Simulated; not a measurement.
# An O vacancy in rutile SnO2, 71 atoms, charge +2, part 2 of 4

unnamed code, PAW. Earlier steps stand in the parts before.

## (3) HSE06 on the final geometry

File in.yaml:

```yaml
crystal:
  lattice:
    - [9.538092, 0.000000, 0.000000]
    - [0.000000, 9.538092, 0.000000]
    - [0.000000, 0.000000, 9.636303]
  atoms:
    - { symbol: Sn, position: [0.994315, 0.005455, 0.999889] }
    - { symbol: Sn, position: [0.004304, 0.995441, 0.331255] }
    - { symbol: Sn, position: [0.004325, 0.995464, 0.668522] }
    - { symbol: Sn, position: [0.000347, 0.498828, 0.999892] }
    - { symbol: Sn, position: [0.000393, 0.500731, 0.333738] }
    - { symbol: Sn, position: [0.000422, 0.500757, 0.666064] }
    - { symbol: Sn, position: [0.500935, 0.999422, 0.999883] }
    - { symbol: Sn, position: [0.499006, 0.999348, 0.333711] }
    - { symbol: Sn, position: [0.499032, 0.999373, 0.666038] }
    - { symbol: Sn, position: [0.501995, 0.497773, 0.999891] }
    - { symbol: Sn, position: [0.486641, 0.513054, 0.318786] }
    - { symbol: Sn, position: [0.486710, 0.513129, 0.680988] }
    - { symbol: Sn, position: [0.250390, 0.248688, 0.166131] }
    - { symbol: Sn, position: [0.249474, 0.248778, 0.499887] }
    - { symbol: Sn, position: [0.250432, 0.248713, 0.833618] }
    - { symbol: Sn, position: [0.245817, 0.753944, 0.164407] }
    - { symbol: Sn, position: [0.250174, 0.749579, 0.499884] }
    - { symbol: Sn, position: [0.245812, 0.753941, 0.835369] }
    - { symbol: Sn, position: [0.747998, 0.251755, 0.167664] }
    - { symbol: Sn, position: [0.766611, 0.233178, 0.499889] }
    - { symbol: Sn, position: [0.748021, 0.251782, 0.832112] }
    - { symbol: Sn, position: [0.751059, 0.749332, 0.166159] }
    - { symbol: Sn, position: [0.750990, 0.750286, 0.499888] }
    - { symbol: Sn, position: [0.751085, 0.749368, 0.833644] }
    - { symbol: O, position: [0.151534, 0.153586, 0.999851] }
    - { symbol: O, position: [0.154510, 0.152955, 0.332904] }
    - { symbol: O, position: [0.154524, 0.152976, 0.666854] }
    - { symbol: O, position: [0.149224, 0.655111, 0.999886] }
    - { symbol: O, position: [0.159392, 0.648934, 0.333317] }
    - { symbol: O, position: [0.159320, 0.649037, 0.666456] }
    - { symbol: O, position: [0.651493, 0.155956, 0.999870] }
    - { symbol: O, position: [0.646997, 0.162046, 0.339118] }
    - { symbol: O, position: [0.646936, 0.162173, 0.660653] }
    - { symbol: O, position: [0.653430, 0.652356, 0.999876] }
    - { symbol: O, position: [0.653208, 0.645770, 0.335864] }
    - { symbol: O, position: [0.653203, 0.645887, 0.663933] }
    - { symbol: O, position: [0.347363, 0.346386, 0.999903] }
    - { symbol: O, position: [0.353837, 0.346603, 0.335841] }
    - { symbol: O, position: [0.353960, 0.346596, 0.663908] }
    - { symbol: O, position: [0.344604, 0.850592, 0.999889] }
    - { symbol: O, position: [0.350671, 0.840505, 0.333318] }
    - { symbol: O, position: [0.350773, 0.840425, 0.666454] }
    - { symbol: O, position: [0.843772, 0.348319, 0.999904] }
    - { symbol: O, position: [0.837530, 0.352892, 0.339125] }
    - { symbol: O, position: [0.837663, 0.352833, 0.660658] }
    - { symbol: O, position: [0.846135, 0.848278, 0.999924] }
    - { symbol: O, position: [0.846736, 0.845298, 0.332923] }
    - { symbol: O, position: [0.846759, 0.845310, 0.666871] }
    - { symbol: O, position: [0.095904, 0.401079, 0.168205] }
    - { symbol: O, position: [0.095330, 0.400500, 0.499900] }
    - { symbol: O, position: [0.096043, 0.401179, 0.831589] }
    - { symbol: O, position: [0.094888, 0.904792, 0.163857] }
    - { symbol: O, position: [0.099165, 0.900536, 0.499889] }
    - { symbol: O, position: [0.094922, 0.904828, 0.835920] }
    - { symbol: O, position: [0.594337, 0.405392, 0.169168] }
    - { symbol: O, position: [0.594338, 0.405397, 0.830608] }
    - { symbol: O, position: [0.598541, 0.903674, 0.168182] }
    - { symbol: O, position: [0.599201, 0.904371, 0.499875] }
    - { symbol: O, position: [0.598641, 0.903808, 0.831574] }
    - { symbol: O, position: [0.404145, 0.096628, 0.167338] }
    - { symbol: O, position: [0.400059, 0.093639, 0.499880] }
    - { symbol: O, position: [0.404122, 0.096581, 0.832429] }
    - { symbol: O, position: [0.398142, 0.601678, 0.156397] }
    - { symbol: O, position: [0.412302, 0.587492, 0.499886] }
    - { symbol: O, position: [0.398141, 0.601677, 0.843382] }
    - { symbol: O, position: [0.900870, 0.098930, 0.170921] }
    - { symbol: O, position: [0.911640, 0.088192, 0.499889] }
    - { symbol: O, position: [0.900897, 0.098959, 0.828857] }
    - { symbol: O, position: [0.903232, 0.595689, 0.167346] }
    - { symbol: O, position: [0.906188, 0.599763, 0.499896] }
    - { symbol: O, position: [0.903188, 0.595666, 0.832437] }
  symmetry: { detect: false }
kpoints:
  mp_grid: { grid: [1, 1, 1], shift: [0.25, 0.25, 0.25] }
hamiltonian:
  xc: hse06
total_charge: 2
scf:
  occupations: { method: fermi_dirac, width: 0.01 }
output:
  forces: true
  eigenvalues: true
  populations: true
  charged_corrections: { epsilon: 12 }
  eigenstates: { kpoints: [[0.25, 0.25, 0.25]], e_range: [-6.0, 6.0], localisation: true }
```

Run with:

```console
$ dft run in.yaml --threads 4 --pin off --max-ram 61750MiB --runs-dir r --events-out ev --progress --plain --backend cuda --devices 0, --max-vram 37GiB
```

Log:

```text
Pseudopotentials: kind: paw
Functional definition: HSE06
  parameter a = 0.25
  parameter omega = 0.11/bohr
  exchange = pbe_x - a*pbe_x_sr(omega) + a*exact_x_sr(omega)
  correlation = pbe_c
Crystal: 71 atoms, lattice volume = 876.665 Å³
Basis set: ecut = 420 eV, 17113 PW (Γ), exchange–correlation on 128×128×144 points (8 copies of the dense FFT grid, shifted against one another)
Bands: 379, of which v1, the nominal top of the filled ones, is band 308 counted from 1 (307 counted from 0)
Symmetry: 1 space group operations
k-points: 1
Non-local potential: Sn, projectors of the file, l = 0: 2, l = 1: 2, l = 2: 2, l = 3: 2
Non-local potential: O, projectors of the file, l = 0: 2, l = 1: 2, l = 2: 1
PAW form: soft (Blöchl's): semilocal exchange-correlation on the pseudo side does not see the compensation charge
PAW frozen core: Sn, regenerated for the run's functional, and the local potential with it (the file was generated under x = pbe(κ = 0.804, μ = 0.2195149727645171), c = pbe(β = 0.06672455060314922))
PAW frozen core: O, regenerated for the run's functional, and the local potential with it (the file was generated under x = pbe(κ = 0.804, μ = 0.2195149727645171), c = pbe(β = 0.06672455060314922))
PAW one-centre angular grid: Sn, 590 points (default); XC on 64 Gauss nodes
PAW one-centre angular grid: O, 110 points (default); XC on 96 Gauss nodes
Initial density: superposition of atomic densities (neutral atoms scaled as one to the charged cell's electrons: chi_scale 0, normalization atom), corrected by the library's trained network
Initial wavefunctions: pseudopotential atomic-orbital guess
Functional: x = pbe(κ = 0.804, μ = 0.2195149727645171), c = pbe(β = 0.06672455060314922), warm-up for x = pbe(κ = 0.804, μ = 0.2195149727645171) + 0.25 (exact − pbe) at short range (hse, ω = 0.20786987370883472 Å⁻¹), c = pbe(β = 0.06672455060314922); HSE06 as pw.x's `hse` composes it (authors' and Libxc's form: `xc: wpbeh`)
SCF iter   1: F=—  HF=-171267.720398 eV  |F-HF|=—  |Δ(HF+E_count)|=         —  Δρ=7.83e-3  dr2=5.82e-1  ethr=1.77e-3  ⟨swp⟩=7.0  Hψ=1720  notcnv=0
preconditioner: auto → none  [insulator: Δε(μ)=1.995 eV  Ē_g=19.527 eV  σ=0.010 eV  W_gap=1.00  n_scr=250 (ndim 8)  ℏωp=31.1 eV  f_vac=0.033  D(μ)=0.00/eV (n_scr^D=0)]
SCF iter   2: F=—  HF=-171267.539400 eV  |F-HF|=—  |Δ(HF+E_count)|=   1.81e-1  Δρ=3.30e-3  dr2=1.46e-1  ethr=9.45e-5  ⟨swp⟩=19.0  Hψ=1308  notcnv=0  defer=4
SCF iter   3: F=—  HF=-171267.518481 eV  |F-HF|=—  |Δ(HF+E_count)|=   2.09e-2  Δρ=2.12e-3  dr2=5.94e-2  ethr=2.37e-5  ⟨swp⟩=12.0  Hψ=1152  notcnv=0  defer=13
iter 4 solved again at ethr=9.10e-7 eV; its pass at ethr=9.64e-6 eV (dr2=5.61e-3 eV) is discarded
SCF iter   4: F=—  HF=-171267.506344 eV  |F-HF|=—  |Δ(HF+E_count)|=   1.21e-2  Δρ=5.80e-4  dr2=5.06e-3  ethr=9.10e-7  ⟨swp⟩=13.0  Hψ=1884  notcnv=0  defer=6
eigensolver tolerance schedule: the retry pair's looser diagonalisation over-reported the residual by 0.11 of it (diagonalisation noise at 0.12 of the residual, at the tolerance the schedule requests for it); recorded, not acted on — ethr = c·dr2/N_el stays at c = 1.0e-1
SCF iter   5: F=—  HF=-171267.505638 eV  |F-HF|=—  |Δ(HF+E_count)|=   7.05e-4  Δρ=3.11e-4  dr2=9.26e-4  ethr=8.22e-7  ⟨swp⟩=13.0  Hψ=1099  notcnv=0  defer=6
SCF iter   6: F=-171267.505523 eV  HF=-171267.505632 eV  |F-HF|=1.08e-4  |Δ(HF+E_count)|=   6.88e-6  Δρ=1.16e-4  dr2=1.58e-4  ethr=1.50e-7  ⟨swp⟩=7.0  Hψ=934  notcnv=0  defer=3
SCF 1 stopped early in 6 iterations: F = -171267.505523 eV  dr2 = 1.58e-4
Initial density: handed on by an earlier stage of this run
Initial wavefunctions: those handed on with the density
Functional: x = pbe(κ = 0.804, μ = 0.2195149727645171) + 0.25 (exact − pbe) at short range (hse, ω = 0.20786987370883472 Å⁻¹), c = pbe(β = 0.06672455060314922); HSE06 as pw.x's `hse` composes it (authors' and Libxc's form: `xc: wpbeh`)
Exchange kernel: α = 0.2500, screened, ω = 0.2079 Å⁻¹, Wigner–Seitz truncation, v(0) = 883.5903 eV·Å³, q-mesh 1×1×1, nearest image of the exchange supercell L = 9.54 Å, pair-density grid 48×48×48, without the augmentation charges, whose exchange is taken in its separable form (sized by the pseudopotential files, 64×64×72 at the most)
Frozen-core exchange: fock
SCF iter   1: F=—  HF=-171358.339295 eV  |F-HF|=—  |Δ(HF+E_count)|=         —  Δρ=1.04e-2  dr2=6.80e-1  ethr=2.56e-7  ⟨swp⟩=18.0  Hψ=2371  notcnv=0
preconditioner: auto → none  [insulator: Δε(μ)=3.576 eV  Ē_g=22.093 eV  σ=0.010 eV  W_gap=1.00  n_scr=250 (ndim 8)  ℏωp=31.1 eV  f_vac=0.038  D(μ)=0.00/eV (n_scr^D=0)]
SCF iter   2: F=—  HF=-171358.161092 eV  |F-HF|=—  |Δ(HF+E_count)|=   1.78e-1  Δρ=5.80e-3  dr2=1.37e-1  ethr=2.56e-7  ⟨swp⟩=6.0  Hψ=1750  notcnv=0
SCF iter   3: F=—  HF=-171358.432491 eV  |F-HF|=—  |Δ(HF+E_count)|=   2.71e-1  Δρ=2.93e-3  dr2=6.49e-2  ethr=2.56e-7  ⟨swp⟩=8.0  Hψ=1678  notcnv=0
SCF iter   4: F=—  HF=-171358.413647 eV  |F-HF|=—  |Δ(HF+E_count)|=   1.88e-2  Δρ=3.84e-4  dr2=2.29e-3  ethr=2.56e-7  ⟨swp⟩=6.0  Hψ=1414  notcnv=0
SCF iter   5: F=—  HF=-171358.418853 eV  |F-HF|=—  |Δ(HF+E_count)|=   5.21e-3  Δρ=4.61e-4  dr2=1.94e-3  ethr=2.02e-7  ⟨swp⟩=10.0  Hψ=1123  notcnv=0  defer=2
SCF iter   6: F=—  HF=-171358.418376 eV  |F-HF|=—  |Δ(HF+E_count)|=   4.77e-4  Δρ=1.51e-4  dr2=3.35e-4  ethr=2.02e-7  ⟨swp⟩=6.0  Hψ=964  notcnv=0
SCF iter   7: F=-171358.418313 eV  HF=-171358.418314 eV  |F-HF|=1.20e-6  |Δ(HF+E_count)|=   6.19e-5  Δρ=4.21e-5  dr2=1.49e-5  ethr=3.68e-8  ⟨swp⟩=3.0  Hψ=791  notcnv=0
SCF 2 stopped early in 7 iterations: F = -171358.418313 eV  dr2 = 1.49e-5
  Residual-converged pass: ⟨swp⟩=4.0  Hψ=1137  notcnv=0  max |occ|·‖R‖ = 5.1e-6 eV (tolerance 6.7e-6 eV)  dr2=1.53e-5  dr2_onsite=2.77e-6  max |Δocc| = 0.0e0
[... from here the SCF cycle lines were not kept, up to the last twenty ...]
hybrid outer 1: dexx = +3.133e-1 eV, tail = 1.00e-3 eV
SCF iter   1: F=—  HF=-171358.409150 eV  |F-HF|=—  |Δ(HF+E_count)|=         —  Δρ=5.81e-5  dr2=2.08e-5  ethr=8.15e-7  ⟨swp⟩=17.0  Hψ=980  notcnv=0
preconditioner: auto → none  [insulator: Δε(μ)=3.497 eV  Ē_g=22.120 eV  σ=0.010 eV  W_gap=1.00  n_scr=250 (ndim 8)  ℏωp=31.1 eV  f_vac=0.045  D(μ)=0.00/eV (n_scr^D=0)]
SCF iter   2: F=—  HF=-171358.409188 eV  |F-HF|=—  |Δ(HF+E_count)|=   3.82e-5  Δρ=2.50e-5  dr2=3.59e-6  ethr=3.14e-9  ⟨swp⟩=7.0  Hψ=1294  notcnv=0  defer=3
SCF iter   3: F=—  HF=-171358.409188 eV  |F-HF|=—  |Δ(HF+E_count)|=   1.65e-7  Δρ=1.03e-5  dr2=6.88e-7  ethr=5.09e-10  ⟨swp⟩=6.0  Hψ=804  notcnv=0  defer=2
SCF iter   4: F=—  HF=-171358.409191 eV  |F-HF|=—  |Δ(HF+E_count)|=   3.13e-6  Δρ=9.10e-6  dr2=5.51e-7  ethr=6.06e-11  ⟨swp⟩=10.0  Hψ=1298  notcnv=0  defer=6
SCF iter   5: F=-171358.409191 eV  HF=-171358.409191 eV  |F-HF|=1.29e-8  |Δ(HF+E_count)|=   1.05e-7  Δρ=1.32e-6  dr2=1.85e-8  ethr=6.06e-11  ⟨swp⟩=7.0  Hψ=867  notcnv=0  defer=3
SCF 3 converged in 5 iterations: F = -171358.409191 eV  dr2 = 1.85e-8
  Residual-converged pass: ⟨swp⟩=4.0  Hψ=974  notcnv=0  max |occ|·‖R‖ = 2.4e-6 eV (tolerance 2.6e-6 eV)  dr2=2.07e-8  dr2_onsite=1.07e-9  max |Δocc| = 0.0e0
hybrid outer 2: dexx = +1.317e-5 eV, tail = 4.05e-7 eV, Δε = 4.55e-3 eV (about 1.28e-4 eV left of the loop's levels), ΔF = 4.99e-3 eV/Å (tail 6.50e-4)
NSCF: frozen V_eff on 1 k-points
hybrid SCF converged: 2 outer / 12 inner (+6 warm-up), last move |dexx| = 1.32e-5 eV, tail = 4.05e-7 eV
Stability not checked: this state was not tested for a lower state beside it, because the functional holds exact exchange (a hybrid, or Hartree-Fock), whose exchange loop this test does not read (fock_operator; see scf.lower_state_search)
Free energy (F): -171358.409187 eV
Harris-Foulkes:  -171358.409187 eV  (|F-HF|=1.29e-8)
Internal energy: -171358.409187 eV  (E = F + TS)
E sigma→0 (E₀):  -171358.409187 eV
Fermi energy:    9.370165 eV
--- Per-component energies (eV) ---
  E_band       = -2883.383104
  E_kinetic    = 12802.111913
  E_local      = -35188.310861  (includes V_loc(G=0)·N_el)
  E_nonlocal   = 1489.712431
  E_hartree    = 18306.363479
  E_xc         = -9907.837807
  E_vxc        = -5274.666520  (∫ρ·V_xc dr)
  E_exx        = -1799.969233  (= α·E_x^exact, valence–valence)
  E_paw        = -107967.409435  (= ΣΔE_a)
  E_vpaw       = -9725.125233  (= ΣTr[D̂ρ^β])
  E_aug_tail   = 0.115394  (compensation charges beyond the density's cutoff)
  E_ewald      = -49098.145030
  E_core_change = 4.959937  (= ΣΔE_core)
  E_smearing   = -0.000000  (= −TS)
  E_closure    = 0.000025  (closes the sum)
  E_deformation_potential = 34.750676  (in the stress; not in F)
  Σ components = -171358.409187   (vs F -171358.409187, Δ=2.91e-11)
--- Forces (eV/Å), atoms counted from 1 ---
  atom   1  Sn     0.03241421    -0.03312351    -0.00025454
  atom   2  Sn     0.00663632    -0.00608442    -0.02139182
  atom   3  Sn     0.00571379    -0.00707384     0.02171763
  atom   4  Sn    -0.00691591     0.01804487     0.00082312
  atom   5  Sn     0.00819273     0.02768652    -0.02314025
  atom   6  Sn     0.00832358     0.02756264     0.02171071
  atom   7  Sn    -0.01722443     0.00611435    -0.00077997
  atom   8  Sn    -0.02639991    -0.00889819    -0.02191351
  atom   9  Sn    -0.02692058    -0.00929454     0.02320142
  atom  10  Sn    -0.02639539     0.02689878    -0.00087875
  atom  11  Sn    -0.10827374     0.11274568    -0.28304451
  atom  12  Sn    -0.11165280     0.10927810     0.28384173
  atom  13  Sn    -0.02880999    -0.04031440    -0.03798494
  atom  14  Sn    -0.03020753    -0.05670362     0.00001258
  atom  15  Sn    -0.02703448    -0.04016706     0.03781113
  atom  16  Sn    -0.00463648     0.00593467    -0.05776717
  atom  17  Sn    -0.07615688     0.07851403     0.00066423
  atom  18  Sn    -0.00337213     0.00682452     0.05717723
  atom  19  Sn    -0.00398855     0.00235451    -0.05462579
  atom  20  Sn     0.20466376    -0.20719866     0.00007526
  atom  21  Sn    -0.00468813     0.00146992     0.05443748
  atom  22  Sn     0.03836685     0.02851592    -0.03830125
  atom  23  Sn     0.05492472     0.03176080     0.00016719
  atom  24  Sn     0.03820610     0.03075516     0.03821161
  atom  25  O      0.01513808     0.02672363     0.00331057
  atom  26  O      0.03749655     0.02906831     0.00286627
  atom  27  O      0.03790026     0.02947980     0.00127449
  atom  28  O      0.03014093     0.01916685     0.00218501
  atom  29  O      0.00478027     0.06257187     0.03012894
  atom  30  O      0.00504251     0.06067357    -0.02562799
  atom  31  O      0.04134694     0.02563331     0.00325190
  atom  32  O      0.12737984     0.03815428     0.06744512
  atom  33  O      0.12914860     0.03663774    -0.06467545
  atom  34  O      0.02187482     0.01145199     0.00200502
  atom  35  O     -0.08211282    -0.02909861     0.02289338
  atom  36  O     -0.08155538    -0.03262872    -0.01874002
  atom  37  O     -0.01118555    -0.02199219    -0.00223068
  atom  38  O      0.03283790     0.08118632     0.01877417
  atom  39  O      0.02898506     0.08169510    -0.02261170
  atom  40  O     -0.01975279    -0.03165088    -0.00200310
  atom  41  O     -0.06148350    -0.00694807     0.02587011
  atom  42  O     -0.06277069    -0.00592260    -0.03023274
  atom  43  O     -0.02440171    -0.04089676    -0.00290752
  atom  44  O     -0.03446374    -0.12865151     0.06482954
  atom  45  O     -0.03674908    -0.12756814    -0.06776776
  atom  46  O     -0.02565021    -0.01544549    -0.00320961
  atom  47  O     -0.02837391    -0.03850574    -0.00117749
  atom  48  O     -0.02828143    -0.03829224    -0.00294892
  atom  49  O     -0.00943855     0.03045677     0.00976810
  atom  50  O     -0.01074790     0.02830863    -0.00012448
  atom  51  O     -0.01237385     0.02949051    -0.01059607
  atom  52  O     -0.00872635     0.00974706     0.07307876
  atom  53  O      0.00960725    -0.00884553    -0.00018442
  atom  54  O     -0.00937154     0.00889538    -0.07310534
  atom  55  O     -0.06973391     0.06857044     0.01120665
  atom  56  O     -0.06851193     0.06980080    -0.01107102
  atom  57  O     -0.02924837     0.01329567     0.01091938
  atom  58  O     -0.02736179     0.01147320     0.00003789
  atom  59  O     -0.03030341     0.01035180    -0.00992623
  atom  60  O      0.01186112    -0.01993925     0.01646943
  atom  61  O      0.05205933    -0.01220693    -0.00027357
  atom  62  O      0.01170515    -0.01874384    -0.01662372
  atom  63  O      0.08467351    -0.08504526     0.13045410
  atom  64  O      0.15866689    -0.15886020    -0.00007113
  atom  65  O      0.08440569    -0.08533936    -0.13062345
  atom  66  O     -0.00192178     0.00179757    -0.01919894
  atom  67  O     -0.09349499     0.09320228    -0.00013247
  atom  68  O     -0.00251542     0.00109990     0.01912065
  atom  69  O      0.01887130    -0.01249370     0.01691216
  atom  70  O      0.01197451    -0.05300197     0.00018139
  atom  71  O      0.02003448    -0.01267022    -0.01665879
  max |Σ_I F_I| component: 2.12e-4 eV/Å
--- Charged-cell corrections in eV (Makov–Payne, q = +2.000 e, ε = 12.000) ---
  F (periodic)     = -171358.409187  (uncorrected; the corrections below are reported, never added to it)
  E_corr1          = +0.711452  (monopole, q²α_M/2εL)
  F Makov-Payne    = -171357.697735  (F + E_corr1; no measured alignment; for a localised charge, not one spread in a band: unchecked)
--- Band table (eV) ---
  k-point 0: bands = [... 296 lower levels ..., "7.0842", "7.1050", "7.1257", "7.1455", "7.1822", "7.1984", "7.2510", "7.2943", "7.3159", "7.3326", "7.3442", "7.6219", "11.1184", "12.3718", "12.8307", "13.1183", "13.7627", "13.8522", "14.0129", "14.1319", "14.4981", "14.5458", "14.6682", "14.7873", ... 59 higher levels ...]
--- Löwdin populations: 71 sites ---
  site symbol       q [e]
     0     Sn     12.1353
     1     Sn     12.1328
     2     Sn     12.1328
     3     Sn     12.1427
     4     Sn     12.1458
     5     Sn     12.1457
     6     Sn     12.1427
     7     Sn     12.1457
     8     Sn     12.1457
     9     Sn     12.1291
    10     Sn     12.1591
    11     Sn     12.1591
    12     Sn     12.1459
    13     Sn     12.1474
    14     Sn     12.1459
    15     Sn     12.1348
    16     Sn     12.1500
    17     Sn     12.1348
    18     Sn     12.1435
    19     Sn     12.1699
    20     Sn     12.1435
    21     Sn     12.1459
    22     Sn     12.1474
    23     Sn     12.1459
    24      O      6.8391
    25      O      6.8395
    26      O      6.8395
    27      O      6.8404
    28      O      6.8396
    29      O      6.8397
    30      O      6.8353
    31      O      6.8261
    32      O      6.8260
    33      O      6.8388
    34      O      6.8314
    35      O      6.8314
    36      O      6.8388
    37      O      6.8314
    38      O      6.8314
    39      O      6.8404
    40      O      6.8397
    41      O      6.8396
    42      O      6.8353
    43      O      6.8260
    44      O      6.8260
    45      O      6.8392
    46      O      6.8395
    47      O      6.8395
    48      O      6.8366
    49      O      6.8414
    50      O      6.8365
    51      O      6.8369
    52      O      6.8413
    53      O      6.8369
    54      O      6.8267
    55      O      6.8267
    56      O      6.8365
    57      O      6.8414
    58      O      6.8366
    59      O      6.8378
    60      O      6.8399
    61      O      6.8378
    62      O      6.8363
    63      O      6.8069
    64      O      6.8363
    65      O      6.8384
    66      O      6.8437
    67      O      6.8384
    68      O      6.8378
    69      O      6.8399
    70      O      6.8378
  spilling = 0.005270 (of n_electrons = 616.000000)
```

Run time: 35 s. Hardware: 1 × NVIDIA H100 80GB HBM3 with 4 threads of AMD EPYC 7R13, shared host; peak host memory 2.9 GiB.

Spacing of the frontier levels at the single k point (¼, ¼, ¼): 3.50 eV (7.622 to 11.118 eV). This point lies off Γ, so the spacing can exceed the gap by much.

The states next to the gap (eigenstates.tsv), from the top filled level:

```tsv
level (eV)	spin	filling	atoms sharing it	main element	its share	largest atom
-0.42	both	2.00	22.4	O	0.97	O34 (0.11)
-0.37	both	2.00	33.1	O	0.94	–
-0.33	both	2.00	29.8	O	0.97	–
-0.31	both	2.00	33.2	O	0.97	–
-0.29	both	2.00	23.9	O	0.97	–
-0.28	both	2.00	28.7	O	0.97	–
0.00	both	2.00	40.4	O	0.99	–
3.50	both	0.00	32.3	O	0.56	–
```

On these atoms HSE06 leaves forces up to 0.32 eV/Å (on Sn12), as they were relaxed at another level of theory (and may have been on other k points).

(Continued in part 3 of 4.)
